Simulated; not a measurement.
# Ba7N: the cost of one run

Program: an electronic-structure code. Level of theory: DFT PBE, scalar-relativistic, plane waves, PAW. These are calculated values, not measurements.

## Step 1: Starting point

The structure is cubic, space group Fm-3m (No. 225). Conventional cell: a = 10.106 Å, b = 10.106 Å, c = 10.106 Å, α = 90.00°, β = 90.00°, γ = 90.00°. Ba (site symmetry m-3m) has 12 Ba at 3.57 Å in its first shell of neighbours. Around Ba (site symmetry mmm) lie 10 Ba at 3.57 Å and 2 N at 3.57 Å. Around N (site symmetry m-3m) lie 12 Ba at 3.57 Å.

Structure file:

```
Ba N
1.0
     0.00000    5.05289    5.05289
     5.05289    0.00000    5.05289
     5.05289    5.05289    0.00000
Ba N
7 1
Direct
  0.00000 0.00000 0.00000
  0.00000 0.50000 0.00000
  0.50000 0.00000 0.00000
  0.00000 0.50000 0.50000
  0.50000 0.00000 0.50000
  0.00000 0.00000 0.50000
  0.50000 0.50000 0.00000
  0.50000 0.50000 0.50000
```

Recipe of the guess: species swapped into a database cell of LiPt7 (Fm-3m, No. 225), with N on the Li sites and Ba on the Pt sites. The dimensions are guesses.

## Step 2: Probe: one point on a coarse mesh

File input.yaml:

```yaml
crystal:
  lattice:
    - [0.0, 5.05288712, 5.05288712]
    - [5.05288712, 0.0, 5.05288712]
    - [5.05288712, 5.05288712, 0.0]
  atoms:
    - { symbol: Ba, position: [0.0, 0.0, 0.0] }
    - { symbol: Ba, position: [0.0, 0.5, 0.0] }
    - { symbol: Ba, position: [0.5, 0.0, 0.0] }
    - { symbol: Ba, position: [0.0, 0.5, 0.5] }
    - { symbol: Ba, position: [0.5, 0.0, 0.5] }
    - { symbol: Ba, position: [0.0, 0.0, 0.5] }
    - { symbol: Ba, position: [0.5, 0.5, 0.0] }
    - { symbol: "N", position: [0.5, 0.5, 0.5] }
basis:
  ecutwfc: 420
kpoints:
  mp_grid: { grid: [4, 4, 4] }
hamiltonian:
  xc: pbe
scf:
  occupations: { method: gaussian, width: 0.1 }
  lower_state_search: "off"
output:
  forces: true
  stress: true
  eigenvalues: true
```

Started as:

```bash
dft run input.yaml --threads 1 --pin off --max-ram 2560MiB --backend cpu --events-out ev --progress --plain --runs-dir out
```

**Question.** How long does this run take on 1 thread of AMD EPYC 9R45 (Zen 5), shared host, and how much memory does it need?

About 2.4 s, with a peak of 0.52 GiB.
